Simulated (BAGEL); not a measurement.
**C2H9NSi (SMILES CN(C)[SiH3]): a chain of runs**

We compute the energy (HF/def2-SVP), then a single-point energy (NEVPT2(2,2)/def2-SVP) of C2H9NSi. 

The results are computed with BAGEL 1.2.2.

1 further run of the same task is left out (set aside as unsound or not needed).

**1. The system as given**

C2H9NSi has 13 atoms, charge 0, and is taken as a singlet. SMILES: `CN(C)[SiH3]`. The shape is that of a PBE0-D4/def2-TZVP optimisation.

Bond lengths: C1–N2 1.442 Å, N2–C3 1.442 Å, N2–Si4 1.717 Å, C1–H5 1.101 Å, C1–H6 1.097 Å, C1–H7 1.092 Å, C3–H8 1.097 Å, C3–H9 1.101 Å, C3–H10 1.092 Å, Si4–H11 1.497 Å, Si4–H12 1.487 Å, Si4–H13 1.487 Å. Some angles: C1–N2–C3 113.7°, C1–N2–Si4 120.9°, C3–N2–Si4 120.9°, N2–C1–H5 112.8°, N2–C1–H6 110.4°, N2–C1–H7 110.5°, N2–C3–H8 110.4°, N2–C3–H9 112.8°, N2–C3–H10 110.5°, N2–Si4–H11 115.3°.

**2. A single-point energy at HF/def2-SVP (density fitting with svp-jkfit) (run 1)**

calc.json reads:

```json
{ "bagel": [

{
  "title": "molecule",
  "basis": "svp",
  "df_basis": "svp-jkfit",
  "angstrom": true,
  "geometry": [
    { "atom": "C", "xyz": [   -0.853407,    1.051499,   -0.567400 ] },
    { "atom": "N", "xyz": [   -0.064307,    0.101399,    0.176900 ] },
    { "atom": "C", "xyz": [    1.257293,    0.576799,    0.503700 ] },
    { "atom": "Si", "xyz": [   -0.404407,   -1.580401,    0.101900 ] },
    { "atom": "H", "xyz": [   -0.416107,    1.292499,   -1.548500 ] },
    { "atom": "H", "xyz": [   -0.947507,    1.991499,   -0.009400 ] },
    { "atom": "H", "xyz": [   -1.860707,    0.663699,   -0.735400 ] },
    { "atom": "H", "xyz": [    1.197393,    1.509099,    1.079000 ] },
    { "atom": "H", "xyz": [    1.870093,    0.778299,   -0.388400 ] },
    { "atom": "H", "xyz": [    1.787093,   -0.156701,    1.115700 ] },
    { "atom": "H", "xyz": [    0.068693,   -2.275301,   -1.137100 ] },
    { "atom": "H", "xyz": [   -1.879700,   -1.752300,    0.167000 ] },
    { "atom": "H", "xyz": [    0.265593,   -2.234701,    1.256700 ] }
  ]
},
{
  "title": "hf"
},
{
  "title": "print",
  "file": "orbitals.molden",
  "orbitals": true
}

]}
```

On the command line:

```
$ BAGEL_NUM_THREADS=1 BAGEL calc.json > calc.out
```

Output:

```text
* using 1 threads per process

  ===============================================================
  ===============================================================

  *** Geometry ***

  { "atom" : "C", "xyz" : [     -1.612706,      1.987045,     -1.072231 ] },
  { "atom" : "N", "xyz" : [     -0.121523,      0.191616,      0.334293 ] },
  { "atom" : "C", "xyz" : [      2.375939,      1.089992,      0.951855 ] },
  { "atom" : "Si", "xyz" : [     -0.764218,     -2.986525,      0.192563 ] },
  { "atom" : "H", "xyz" : [     -0.786328,      2.442469,     -2.926241 ] },
  { "atom" : "H", "xyz" : [     -1.790529,      3.763388,     -0.017763 ] },
  { "atom" : "H", "xyz" : [     -3.516227,      1.254209,     -1.389705 ] },
  { "atom" : "H", "xyz" : [      2.262745,      2.851784,      2.039014 ] },
  { "atom" : "H", "xyz" : [      3.533964,      1.470772,     -0.733970 ] },
  { "atom" : "H", "xyz" : [      3.377116,     -0.296122,      2.108367 ] },
  { "atom" : "H", "xyz" : [      0.129811,     -4.299696,     -2.148808 ] },
  { "atom" : "H", "xyz" : [     -3.552118,     -3.311367,      0.315584 ] },
  { "atom" : "H", "xyz" : [      0.501898,     -4.222973,      2.374819 ] },

  Number of auxiliary basis functions:      517

  Since a DF basis is specified, we compute 2- and 3-index integrals:
    o Being stored without compression. Storage requirement is 0.046 GB

  Number of basis functions:      105
  Number of electrons      :       42

    * METHOD: MOLECULE                             0.35

  *** RHF ***

  === Nuclear Repulsion ===
   180.6353226185

      * DIIS with orbital gradients will be used.

  === RHF iteration (svp) ===
      0       -424.01654143          0.01270329           0.12
      1       -424.13526472          0.00696450           0.12
      2       -424.16564376          0.00144177           0.12
      3       -424.16768992          0.00035780           0.11
      4       -424.16778240          0.00005561           0.12
      5       -424.16778620          0.00001184           0.12
      6       -424.16778643          0.00000309           0.12
      7       -424.16778646          0.00000100           0.12
      8       -424.16778646          0.00000023           0.11
      9       -424.16778646          0.00000006           0.12
     10       -424.16778646          0.00000003           0.11
     11       -424.16778646          0.00000001           0.11
    * SCF iteration converged.

    * Permanent dipole moment:
           (   -0.130969,    -0.371230,     0.093786) a.u.

    * METHOD: HF                                   1.66

    * METHOD: PRINT                                0.02

  ===============================================================
```

Wall time 2.2 s (1 thread of Arm Neoverse V1, shared host); peak memory 0.16 GiB.

**3. A single-point energy at NEVPT2(2,2)/def2-SVP (density fitting with svp-jkfit) (run 2)**

input.json reads:

```json
{ "bagel" : [

{
  "title" : "molecule",
  "basis" : "svp",
  "df_basis" : "svp-jkfit",
  "angstrom" : "true",
  "geometry" : [
    { "atom" : "C", "xyz" : [      -0.853407,       1.051499,      -0.567400 ] },
    { "atom" : "N", "xyz" : [      -0.064307,       0.101399,       0.176900 ] },
    { "atom" : "C", "xyz" : [       1.257293,       0.576799,       0.503700 ] },
    { "atom" : "Si", "xyz" : [      -0.404407,      -1.580401,       0.101900 ] },
    { "atom" : "H", "xyz" : [      -0.416107,       1.292499,      -1.548500 ] },
    { "atom" : "H", "xyz" : [      -0.947507,       1.991499,      -0.009400 ] },
    { "atom" : "H", "xyz" : [      -1.860707,       0.663699,      -0.735400 ] },
    { "atom" : "H", "xyz" : [       1.197393,       1.509099,       1.079000 ] },
    { "atom" : "H", "xyz" : [       1.870093,       0.778299,      -0.388400 ] },
    { "atom" : "H", "xyz" : [       1.787093,      -0.156701,       1.115700 ] },
    { "atom" : "H", "xyz" : [       0.068693,      -2.275301,      -1.137100 ] },
    { "atom" : "H", "xyz" : [      -1.879700,      -1.752300,       0.167000 ] },
    { "atom" : "H", "xyz" : [       0.265593,      -2.234701,       1.256700 ] }
  ]
},

{ "title" : "hf" },

{ "title" : "nevpt2", "nstate" : 1, "nact" : 2, "nclosed" : 20, "active" : [20, 23], "maxiter" : 200, "natocc" : "true", "ncore" : 8 },

{ "title" : "print", "file" : "orbitals.molden", "orbitals" : "true" }

]}
```

On the command line:

```
$ BAGEL_NUM_THREADS=1 BAGEL input.json > input.out
```

Output:

```text
* using 1 threads per process

  ===============================================================
  ===============================================================

  *** Geometry ***

  { "atom" : "C", "xyz" : [     -1.612706,      1.987045,     -1.072231 ] },
  { "atom" : "N", "xyz" : [     -0.121523,      0.191616,      0.334293 ] },
  { "atom" : "C", "xyz" : [      2.375939,      1.089992,      0.951855 ] },
  { "atom" : "Si", "xyz" : [     -0.764218,     -2.986525,      0.192563 ] },
  { "atom" : "H", "xyz" : [     -0.786328,      2.442469,     -2.926241 ] },
  { "atom" : "H", "xyz" : [     -1.790529,      3.763388,     -0.017763 ] },
  { "atom" : "H", "xyz" : [     -3.516227,      1.254209,     -1.389705 ] },
  { "atom" : "H", "xyz" : [      2.262745,      2.851784,      2.039014 ] },
  { "atom" : "H", "xyz" : [      3.533964,      1.470772,     -0.733970 ] },
  { "atom" : "H", "xyz" : [      3.377116,     -0.296122,      2.108367 ] },
  { "atom" : "H", "xyz" : [      0.129811,     -4.299696,     -2.148808 ] },
  { "atom" : "H", "xyz" : [     -3.552118,     -3.311367,      0.315584 ] },
  { "atom" : "H", "xyz" : [      0.501898,     -4.222973,      2.374819 ] },

  Number of auxiliary basis functions:      517

  Since a DF basis is specified, we compute 2- and 3-index integrals:
    o Being stored without compression. Storage requirement is 0.046 GB

  Number of basis functions:      105
  Number of electrons      :       42

    * METHOD: MOLECULE                             0.34

  *** RHF ***

  === Nuclear Repulsion ===
   180.6353226185

      * DIIS with orbital gradients will be used.

  === RHF iteration (svp) ===
      0       -424.01654143          0.01270329           0.11
      1       -424.13526472          0.00696450           0.11
      2       -424.16564376          0.00144177           0.11
      3       -424.16768992          0.00035780           0.12
      4       -424.16778240          0.00005561           0.11
      5       -424.16778620          0.00001184           0.11
      6       -424.16778643          0.00000309           0.12
      7       -424.16778646          0.00000100           0.12
      8       -424.16778646          0.00000023           0.11
      9       -424.16778646          0.00000006           0.11
     10       -424.16778646          0.00000003           0.11
     11       -424.16778646          0.00000001           0.12
    * SCF iteration converged.

    * Permanent dipole moment:
           (   -0.130969,    -0.371230,     0.093786) a.u.

    * METHOD: HF                                   1.65

    * freezing 8 orbitals
  ---------------------------
      CASSCF calculation
  ---------------------------

    ==== Active orbitals : =====
         Orbital 20
         Orbital 23
    ============================

    * nstate   :      1
    * nclosed  :     20
    * nact     :      2
    * nvirt    :     83
  === CASSCF iteration (svp) ===

    * Using the second-order algorithm

      0  0      -424.16834040     9.18e-05      0.04

      1  0      -424.17144238     1.70e-04      0.61

      2  0      -424.17166008     4.65e-05      0.86

      3  0      -424.17166557     1.52e-05      0.87

      4  0      -424.17166574     4.30e-06      0.80

      5  0      -424.17166575     1.13e-06      0.85

      6  0      -424.17166575     2.89e-07      0.73

      7  0      -424.17166575     7.24e-08      0.70

      8  0      -424.17166575     1.80e-08      0.64

      9  0      -424.17166575     4.46e-09      0.61

    * Second-order optimization converged. *

     guess   0:   closed 1.                   open ..

  === FCI iteration ===

      0  0      -424.16776038     3.77e-02      0.00
      1  0      -424.17166230     8.22e-04      0.00
      2  0 *    -424.17166575     4.63e-16      0.00

     * ci vector, state   0, <S^2> = 0.0000
       2.     0.9986608036
       .2    -0.0517358610

  === DF-NEVPT2 calculation ===

    * 3-index integral transformation done
    * assembly done

      NEVPT2 correlation energy:   -0.5604365423      0.36

          (+0)     -0.5090255146
          (+0)'    -0.0140621029
          (+1)     -0.0041762155
          (+1)'    -0.0000000000
          (+2)     -0.0008500930
          (-1)     -0.0236208994
          (-1)'     0.0000000000
          (-2)     -0.0087017168

      NEVPT2 total energy:       -424.7321022917

    * METHOD: NEVPT2                               7.54

    * METHOD: PRINT                                0.02

  ===============================================================
```

Wall time 9.9 s (1 thread of Arm Neoverse V1, shared host); peak memory 0.15 GiB.

**4. Results**

| quantity | value |
| --- | --- |
| run 1, HF/def2-SVP: total energy | -424.16779 Eh |
| run 1, HF/def2-SVP: dipole moment | 1.03 D |
| run 1, HF/def2-SVP: HOMO energy | -9.63 eV |
| run 1, HF/def2-SVP: LUMO energy | 4.27 eV |
| run 1, HF/def2-SVP: HOMO–LUMO gap | 13.90 eV |
| run 2, NEVPT2(2,2)/def2-SVP: total energy | -424.73210 Eh |
